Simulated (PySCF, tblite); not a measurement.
**C7H6F3P: geometry, infrared bands and NMR shifts**

Aim: predict the infrared bands and NMR shifts of C7H6F3P (`Cc1ccc(C(F)(F)F)pc1`).

The runs use tblite 0.8.0 and PySCF 2.14.0, with density-fitted response routines of our own; the level of theory stands in each step. All values are computed, except where a source is named. Atoms are numbered from 0 throughout.

## 1. Starting geometry

17 atoms, charge 0, multiplicity 1; geometry from: force field or distance geometry start.

Bonds of the start (Å): C0–C1 1.52, C1–C2 1.35, C2–C3 1.37, C3–C4 1.38, C4–C5 1.50, C5–F6 1.38, C5–F7 1.36, C5–F8 1.39, C4–P9 1.74, P9–C10 1.74, C10–C1 1.38, C0–H11 1.11, C0–H12 1.11, C0–H13 1.09, C2–H14 1.09, C3–H15 1.09, C10–H16 1.09.

## 2. Relaxing the molecule with GFN2-xTB

The job: settings as JSON, then the geometry in Å.

```
{"job": {"kind": "relax", "xc": "GFN2-xTB", "basis": "xTB"}, "charge": 0, "multiplicity": 1}
C      2.868700     0.041500    -0.221800
C      1.371500     0.114200     0.027800
C      0.534100    -0.485100    -0.841500
C     -0.835500    -0.511500    -0.776100
C     -1.595900     0.040600     0.237800
C     -3.090300    -0.036400     0.251800
F     -3.617700     1.155900     0.716200
F     -3.425900    -1.024700     1.129600
F     -3.492200    -0.307600    -1.052700
P     -0.708600     0.860700     1.487700
C      0.999200     0.781000     1.177700
H      3.177700     0.971300    -0.753800
H      3.366200     0.043600     0.774900
H      3.139900    -0.866100    -0.770000
H      0.984100    -0.972500    -1.709400
H     -1.385400    -1.040000    -1.555500
H      1.703000     1.247000     1.867200
```

On the command line:

```
OMP_NUM_THREADS=1 python probes_run.py task.json out
```

One launch serves the whole session: the jobs run in the order shown.

Log:

```text
step      E/eV     max force
  0    -944.87640    3.090
  1    -945.26043    1.530
  2    -945.50323    1.297
  3    -945.59297    0.584
  4    -945.61926    0.331
  5    -945.63549    0.297
  6    -945.64603    0.240
  7    -945.65412    0.203
  8    -945.65739    0.112
  9    -945.65892    0.087
 10    -945.66018    0.080
 11    -945.66132    0.075
 12    -945.66206    0.055
 13    -945.66260    0.052
 14    -945.66322    0.065
 15    -945.66396    0.065
 16    -945.66457    0.054
 17    -945.66496    0.067
 18    -945.66531    0.073
 19    -945.66580    0.068
 20    -945.66634    0.053
 21    -945.66666    0.031
 22    -945.66676    0.019
 23    -945.66681    0.018
 24    -945.66687    0.019
 25    -945.66694    0.020
 26    -945.66700    0.017
 27    -945.66703    0.016
 28    -945.66708    0.018
 29    -945.66714    0.020
 30    -945.66722    0.026
 31    -945.66730    0.023
 32    -945.66737    0.015
 33    -945.66742    0.016
 34    -945.66748    0.018
 35    -945.66754    0.021
 36    -945.66761    0.021
 37    -945.66771    0.026
 38    -945.66784    0.033
 39    -945.66804    0.044
 40    -945.66827    0.051
 41    -945.66856    0.051
 42    -945.66897    0.073
 43    -945.66954    0.103
 44    -945.67022    0.100
 45    -945.67087    0.066
 46    -945.67135    0.057
 47    -945.67114    0.206
 48    -945.67225    0.048
 49    -945.67277    0.043
 50    -945.67052    0.377
 51    -945.67401    0.058
 52    -945.67465    0.037
 53    -945.65992    0.683
 54    -945.67516    0.036
 55    -945.67557    0.036
 56    -945.66257    0.662
 57    -945.67621    0.031
 58    -945.67666    0.028
 59    -945.67535    0.297
 60    -945.67744    0.028
 61    -945.67773    0.045
 62    -945.67797    0.098
 63    -945.67810    0.069
 64    -945.67832    0.028
 65    -945.67851    0.015
 66    -945.67873    0.024
 67    -945.67889    0.032
 68    -945.67914    0.034
 69    -945.67953    0.028
 70    -945.67966    0.040
 71    -945.67978    0.027
 72    -945.67987    0.025
 73    -945.67997    0.029
 74    -945.68005    0.032
 75    -945.68018    0.035
 76    -945.68028    0.026
 77    -945.68036    0.020
 78    -945.68040    0.019
 79    -945.68042    0.016
 80    -945.68045    0.012
 81    -945.68050    0.014
 82    -945.68053    0.014
 83    -945.68056    0.013
 84    -945.68061    0.012
 85    -945.68067    0.015
 86    -945.68071    0.016
 87    -945.68075    0.013
 88    -945.68079    0.013
 89    -945.68082    0.012
 90    -945.68084    0.009
```

Hardware: 1 thread of Arm Neoverse V2, shared host.

Step by step: (not every step is listed)

| step | energy from step 0 (eV) | largest force (eV/Å) |
| --- | --- | --- |
| 0 | 0.0000 | 3.0900 |
| 1 | -0.3840 | 1.5295 |
| 2 | -0.6268 | 1.2971 |
| 3 | -0.7166 | 0.5838 |
| 4 | -0.7429 | 0.3308 |
| 5 | -0.7591 | 0.2969 |
| 6 | -0.7696 | 0.2402 |
| 7 | -0.7777 | 0.2027 |
| 8 | -0.7810 | 0.1120 |
| 15 | -0.7876 | 0.0653 |
| 22 | -0.7904 | 0.0190 |
| 29 | -0.7907 | 0.0204 |
| 36 | -0.7912 | 0.0209 |
| 43 | -0.7931 | 0.1030 |
| 50 | -0.7941 | 0.3768 |
| 57 | -0.7998 | 0.0312 |
| 64 | -0.8019 | 0.0285 |
| 71 | -0.8034 | 0.0272 |
| 78 | -0.8040 | 0.0190 |
| 85 | -0.8043 | 0.0146 |
| 86 | -0.8043 | 0.0161 |
| 87 | -0.8043 | 0.0130 |
| 88 | -0.8044 | 0.0130 |
| 89 | -0.8044 | 0.0121 |
| 90 | -0.8044 | 0.0086 |

Close pairs (by a distance rule), those that changed most:

| bond | before (Å) | after (Å) | change (Å) |
| --- | --- | --- | --- |
| C1–C2 | 1.348 | 1.394 | +0.046 |
| C5–F8 | 1.392 | 1.348 | -0.044 |
| C5–F6 | 1.384 | 1.342 | -0.042 |
| C0–H12 | 1.114 | 1.087 | -0.027 |
| C0–H11 | 1.115 | 1.090 | -0.025 |
| C0–C1 | 1.520 | 1.499 | -0.021 |
| C5–F7 | 1.364 | 1.347 | -0.016 |
| C2–H14 | 1.092 | 1.080 | -0.012 |

The next job starts from the end point, and lists it.

## 3. Vibrational analysis with GFN2-xTB

The job: settings as JSON, then the geometry in Å.

```
{"job": {"kind": "ir", "xc": "GFN2-xTB", "basis": "xTB"}, "charge": 0, "multiplicity": 1}
C      2.870859     0.056158    -0.189830
C      1.388955     0.096859     0.032146
C      0.557270    -0.625333    -0.821591
C     -0.819202    -0.627998    -0.713786
C     -1.505053     0.088665     0.253412
C     -2.996563     0.001861     0.251086
F     -3.550466     0.719858     1.240361
F     -3.448231    -1.259050     0.397194
F     -3.542803     0.452908    -0.895474
P     -0.785238     1.093846     1.479395
C      0.880707     0.869999     1.060470
H      3.158541     0.863411    -0.863876
H      3.411952     0.188986     0.743669
H      3.171845    -0.884467    -0.644068
H      1.009391    -1.212687    -1.607231
H     -1.397538    -1.215694    -1.414740
H      1.588574     1.404708     1.682953
```

Log:

```text
mode    cm-1     km/mol
  1     -29.5      0.53
  2      17.8      0.21
  3      73.5      0.22
  4     139.2      1.29
  5     187.5      0.66
  6     241.8      0.01
  7     263.3      8.15
  8     320.1      0.39
  9     350.8      3.41
 10     363.2      4.46
 11     427.7      0.87
 12     463.2      0.72
 13     497.7      7.31
 14     540.0     11.12
 15     543.4     20.71
 16     613.7      2.67
 17     685.3      7.54
 18     719.4      3.80
 19     797.2     16.90
 20     854.6      0.69
 21     864.3      1.61
 22     915.8      0.21
 23     969.7     72.03
 24     987.1     37.51
 25    1021.0    266.88
 26    1024.8     62.68
 27    1034.9      3.98
 28    1058.6    193.44
 29    1171.7     66.71
 30    1190.1     36.20
 31    1236.4    196.39
 32    1268.1      0.59
 33    1339.4     17.46
 34    1399.4      8.87
 35    1401.0     10.81
 36    1472.6      5.83
 37    1478.7      6.52
 38    1521.9     16.92
 39    1555.4     37.98
 40    3003.4     15.06
 41    3039.3      1.41
 42    3044.7     17.76
 43    3045.5     22.60
 44    3061.2     12.43
 45    3087.7     23.49
```

The strongest bands and the atoms that carry them (share of the mass-weighted mode):

| cm⁻¹ | km/mol | atoms |
| --- | --- | --- |
| 970 | 72.0 | C4 29 %, C5 15 % |
| 987 | 37.5 | C2 21 %, H12 14 % |
| 1021 | 266.9 | C5 70 %, F8 11 %, F7 11 % |
| 1025 | 62.7 | H11 37 %, C0 17 %, H12 16 %, C1 13 % |
| 1059 | 193.4 | C5 71 %, F6 18 % |
| 1172 | 66.7 | H14 35 %, H15 18 %, C5 15 %, C4 13 % |
| 1236 | 196.4 | C5 40 %, C4 29 %, H14 20 % |
| 1555 | 38.0 | C3 33 %, C1 24 %, C10 15 %, C4 12 % |

## 4. Chemical shifts: PBE0/pcSseg-1

The job, as its differences from that of step 3:

```diff
@@ -1,2 +1,2 @@
-{"job": {"kind": "ir", "xc": "GFN2-xTB", "basis": "xTB"}, "charge": 0, "multiplicity": 1}
+{"job": {"kind": "nmr", "xc": "PBE0", "basis": "pcSseg-1"}, "charge": 0, "multiplicity": 1}
 C      2.870859     0.056158    -0.189830
```

With the program's defaults for keys left out, this is: GIAO PBE0/pcSseg-1 NMR shielding, non-relativistic, gas phase.

Log:

```text
coarse grid: 16208 points
cycle   1  E = -910.2114259423  dE =  1.934e+00  |g| = 9.124e-01  |ddm| = 4.212e+00
cycle   2  E = -910.0547601754  dE =  1.567e-01  |g| = 1.360e+00  |ddm| = 1.332e+00
cycle   3  E = -910.3546130411  dE = -2.999e-01  |g| = 1.365e-01  |ddm| = 9.201e-01
cycle   4  E = -910.3581337693  dE = -3.521e-03  |g| = 8.144e-02  |ddm| = 2.330e-01
cycle   5  E = -910.3599479448  dE = -1.814e-03  |g| = 1.697e-02  |ddm| = 9.014e-02
cycle   6  E = -910.3600142784  dE = -6.633e-05  |g| = 5.307e-03  |ddm| = 2.216e-02
cycle   7  E = -910.3600210236  dE = -6.745e-06  |g| = 1.924e-03  |ddm| = 7.124e-03
final grid: 157432 points
cycle   8  E = -910.4444539251  dE = -5.282e-05  |g| = 8.927e-03  |ddm| = 4.153e-02
cycle   9  E = -910.4444321493  dE =  2.178e-05  |g| = 1.309e-02  |ddm| = 2.129e-02
cycle  10  E = -910.4444732804  dE = -4.113e-05  |g| = 1.119e-03  |ddm| = 1.457e-02
cycle  11  E = -910.4444735632  dE = -2.828e-07  |g| = 5.024e-04  |ddm| = 1.922e-03
cycle  12  E = -910.4444736205  dE = -5.726e-08  |g| = 1.969e-04  |ddm| = 6.316e-04
cycle  13  E = -910.4444736295  dE = -9.073e-09  |g| = 4.912e-05  |ddm| = 2.191e-04
cycle  14  E = -910.4444736301  dE = -5.666e-10  |g| = 1.648e-05  |ddm| = 6.034e-05
converged SCF energy = -910.4444736301

GIAO shielding tensors (ppm)
atom      isotropic    diamagn.    paramagn.     s11        s22        s33       span
  0 C      159.223     244.764     -85.541    133.209    155.470    188.990     55.781
  1 C       35.417     260.059    -224.642    -70.333     -3.305    179.890    250.223
  2 C       50.800     254.988    -204.188    -46.913     34.954    164.360    211.273
  3 C       46.922     253.738    -206.816    -63.392     26.670    177.488    240.880
  4 C       20.270     268.289    -248.019   -125.829     26.679    159.960    285.788
  5 C       51.491     243.354    -191.864     46.220     48.335     59.918     13.697
  6 F      260.883     470.614    -209.731    186.569    252.953    343.128    156.559
  7 F      238.221     473.805    -235.584    163.095    221.932    329.636    166.541
  8 F      236.318     473.766    -237.448    160.061    220.911    327.981    167.920
  9 P       88.535     968.078    -879.543   -219.436    -37.213    522.254    741.690
 10 C       22.998     262.893    -239.895   -134.163     34.616    168.543    302.706
 11 H       28.668      27.452       1.216     25.473     25.974     34.555      9.083
 12 H       29.140      28.226       0.914     23.967     28.826     34.626     10.659
 13 H       29.185      28.548       0.637     23.927     28.915     34.713     10.787
 14 H       23.939      33.417      -9.479     19.704     23.558     28.555      8.851
 15 H       23.260      31.933      -8.673     18.727     21.915     29.137     10.410
 16 H       22.663      32.629      -9.966     19.105     20.238     28.646      9.542
```

It took 46 s on 1 thread of Arm Neoverse V2, shared host; peak memory 1 GiB.

Shifts follow as δ = σ(reference) − σ, with reference shieldings (ppm) from runs at the same level and on the same kind of geometry: 1H TMS 31.72, 13C TMS 186.9, 19F CFCl3 170.9, 31P H3PO4 318.4. The references are single molecules in the gas phase. Atoms listed in one row are averaged.

| atoms | environment | σ (ppm) | δ (ppm) | δ scaled to CDCl3 |
| --- | --- | --- | --- | --- |
| C4 | substituted aromatic carbon | 20.3 | 166.7 | 160.7 |
| C10 | aromatic CH | 23.0 | 163.9 | 158.1 |
| C1 | substituted aromatic carbon | 35.4 | 151.5 | 146.0 |
| C3 | aromatic CH | 46.9 | 140.0 | 134.7 |
| C2 | aromatic CH | 50.8 | 136.1 | 130.9 |
| C5 | CF3 carbon | 51.5 | 135.4 | 130.3 |
| C0 | methyl carbon on an aromatic ring | 159.2 | 27.7 | 25.1 |
| H16 | hydrogen on an aromatic CH | 22.66 | 9.05 | 8.64 |
| H15 | hydrogen on an aromatic CH | 23.26 | 8.46 | 8.08 |
| H14 | hydrogen on an aromatic CH | 23.94 | 7.78 | 7.44 |
| H11, H12, H13 | hydrogen on a methyl carbon on an aromatic ring | 29.00 | 2.72 | 2.67 |
| F6, F7, F8 | fluorine of a CF3 group | 245.1 | -74.2 | – |
| P9 | phosphorus bonded to 2 C, in a 6-membered ring | 88.5 | 229.8 | – |

The scaled column applies a straight-line fit of computed shieldings to shifts measured in CDCl3, and one for carbons that bear F (root-mean-square error 0.16 ppm for H, 1.9 ppm for C).

Charges from the same density, by scheme (e):

| atoms | Mulliken | IAO | Hirshfeld | ESP fit |
| --- | --- | --- | --- | --- |
| C0 | -0.13 | -0.43 | -0.11 | -0.57 |
| C1 | -0.28 | 0.05 | 0.03 | 0.06 |
| C2 | -0.05 | -0.15 | -0.04 | 0.04 |
| C3 | 0.07 | -0.12 | -0.04 | -0.44 |
| C4 | -0.66 | -0.29 | -0.10 | 0.12 |
| C5 | 0.91 | 0.80 | 0.25 | 0.60 |
| F6, F7, F8 | -0.27 | -0.28 | -0.10 | -0.21 |
| P9 | 0.58 | 0.42 | 0.11 | -0.14 |
| C10 | -0.34 | -0.39 | -0.11 | -0.04 |

Mayer bond orders: C0–C1 1.07, C1–C2 1.37, C2–C3 1.49, C3–C4 1.35, C4–C5 1.01, C5–F6 0.99, C5–F7 1.00, C5–F8 1.00, C4–P9 1.28, P9–C10 1.30, C10–C1 1.45.

Ring of atoms C1, C2, C3, C4, P9, C10: NICS(0) -7.7, NICS(1) -10.6, NICS(1)zz -25.8 ppm.

The fields below are evaluated on a grid from the run's orbitals.

Frontier orbitals at PBE0/pcSseg-1, with the share of their density that lies nearest to each atom:

| orbital | energy (eV) | lies on |
| --- | --- | --- |
| HOMO | -7.60 | P9 33 %; C2 24 %; C4 16 % |
| LUMO | -1.98 | P9 42 %; C2, C4 about 15 % each; C1, C10 about 8 % each |

ELF in a plane through or near 12 of the atoms.

Ten even steps from ' ' (0.00) to '@' (1.00):
```
                                                        
                                                        
                            --##%%**--                  
                  ++**..    **@@@@@@##..                
                **@@@@%%....##@@@@@@**    ..            
                **@@@@@@====--::::@@==  --++==::        
        ..====    ##@@++--@@::****==....%%######::      
        ++@@@@++  ..++==..%%++..::**....##--++%%--      
        ++@@@@%%==--**@@##--::**%%++****++##**--..      
        ::**##--++%%..::==    ==::==%%####::::          
          --==::--%%==##%%--==**@@++****::==..          
        ..++%%%%**====%%..==%%::--++....::..            
        ::%%@@@@++  ::##----%%::**%%::                  
        ..##@@%%::  %%@@@@++--**@@@@%%                  
            ..    ..@@@@@@++  ++@@@@@@..                
                  ..@@@@@@::  ..%%@@##                  
                    ..--..                              
                                                        
                                                        
                                                        
```
The map spans 12.3 Å across and 9.6 Å up, centred on the molecule. Atoms in the plane (x, y in Å): C0 (-2.9, -0.1), C1 (-1.4, 0.1), C2 (-0.6, -1.0), C3 (0.8, -1.0), C4 (1.5, 0.2), C5 (3.0, 0.2), F6 (3.6, 1.4), P9 (0.8, 1.8), C10 (-0.9, 1.4), H14 (-1.0, -2.0), H15 (1.4, -1.9), H16 (-1.6, 2.2).

log10 of the density (e/Å³) in the same plane.

Values, 10 rows by 14 columns:
```
-4.0 -4.0 -4.0 -4.0 -4.0 -4.0 -4.0 -3.4 -3.3 -3.7 -4.0 -4.0 -4.0 -4.0
-4.0 -4.0 -4.0 -4.0 -3.2 -2.6 -2.5 -1.9 -1.7 -2.2 -3.2 -4.0 -4.0 -4.0
-4.0 -4.0 -3.8 -3.1 -1.7 -0.7 -1.1 -0.6 -0.3 -1.2 -1.7 -1.6 -2.9 -4.0
-4.0 -3.7 -2.2 -1.6 -1.3  0.0  0.3  0.2  1.4 -0.8  0.1  0.6 -1.4 -3.8
-4.0 -3.0 -1.3 -0.1 -0.3  0.0  0.1 -0.5  0.2 -0.1  0.2  0.1 -1.6 -3.8
-4.0 -3.0 -1.4  0.0  0.4  0.2  0.1 -0.3  0.3 -0.1  0.1 -0.4 -2.0 -4.0
-4.0 -3.4 -1.7 -0.5 -0.7 -0.7  0.7  0.2  0.3 -0.9 -1.3 -1.2 -2.5 -4.0
-4.0 -4.0 -2.9 -2.2 -2.1 -0.9 -0.4 -1.2 -0.5 -1.2 -2.6 -3.2 -4.0 -4.0
-4.0 -4.0 -4.0 -4.0 -3.4 -2.5 -2.2 -2.7 -2.5 -2.8 -3.7 -4.0 -4.0 -4.0
-4.0 -4.0 -4.0 -4.0 -4.0 -4.0 -4.0 -4.0 -4.0 -4.0 -4.0 -4.0 -4.0 -4.0
```
The map spans 12.3 Å across and 9.6 Å up, centred on the molecule. Atoms in the plane (x, y in Å): C0 (-2.9, -0.1), C1 (-1.4, 0.1), C2 (-0.6, -1.0), C3 (0.8, -1.0), C4 (1.5, 0.2), C5 (3.0, 0.2), F6 (3.6, 1.4), P9 (0.8, 1.8), C10 (-0.9, 1.4), H14 (-1.0, -2.0), H15 (1.4, -1.9), H16 (-1.6, 2.2).

On the surface of density 0.002 e/bohr³ the electrostatic potential runs from -0.75 V near F6 to 1.20 V near H14.

## 5. What came out

| quantity | value |
| --- | --- |
| strongest single infrared mode (GFN2-xTB) | 1021 cm⁻¹, 267 km/mol |
| zero-point energy (GFN2-xTB) | 70.5 kcal/mol |
| 13C shifts against TMS (PBE0/pcSseg-1) | 166.7, 163.9, 151.5, 140.0, 136.1, 135.4, 27.7 ppm |
| 1H shifts against TMS (PBE0/pcSseg-1) | 9.05, 8.46, 7.78, 2.72 ppm |
| 19F shifts against CFCl3 (PBE0/pcSseg-1) | -74.2 ppm |
| 31P shifts against H3PO4 (PBE0/pcSseg-1) | 229.8 ppm |
| surface potential, least and greatest | -0.75 V and 1.20 V |

Over 90 steps the energy fell by 0.804 eV; of the bonded pairs, C1–C2 changed most, 1.348 to 1.394 Å. The lowest mode is imaginary (30i cm⁻¹), so the xTB geometry is not a minimum. Unscaled tight-binding wavenumbers are off by several per cent, some by more. Its intensities can rank the bands wrongly. At PBE0/pcSseg-1: The largest span, 742 ppm, is at P9, where the paramagnetic term is -880 ppm. NICS(1)zz of -26 ppm above the planar ring from C1 marks a diatropic (aromatic) ring current. At PBE0/pcSseg-1, counted by nearest atom on the grid, the HOMO lies on P9 33 %; C2 24 %, the LUMO on P9 42 %; C2, C4 about 15 % each.
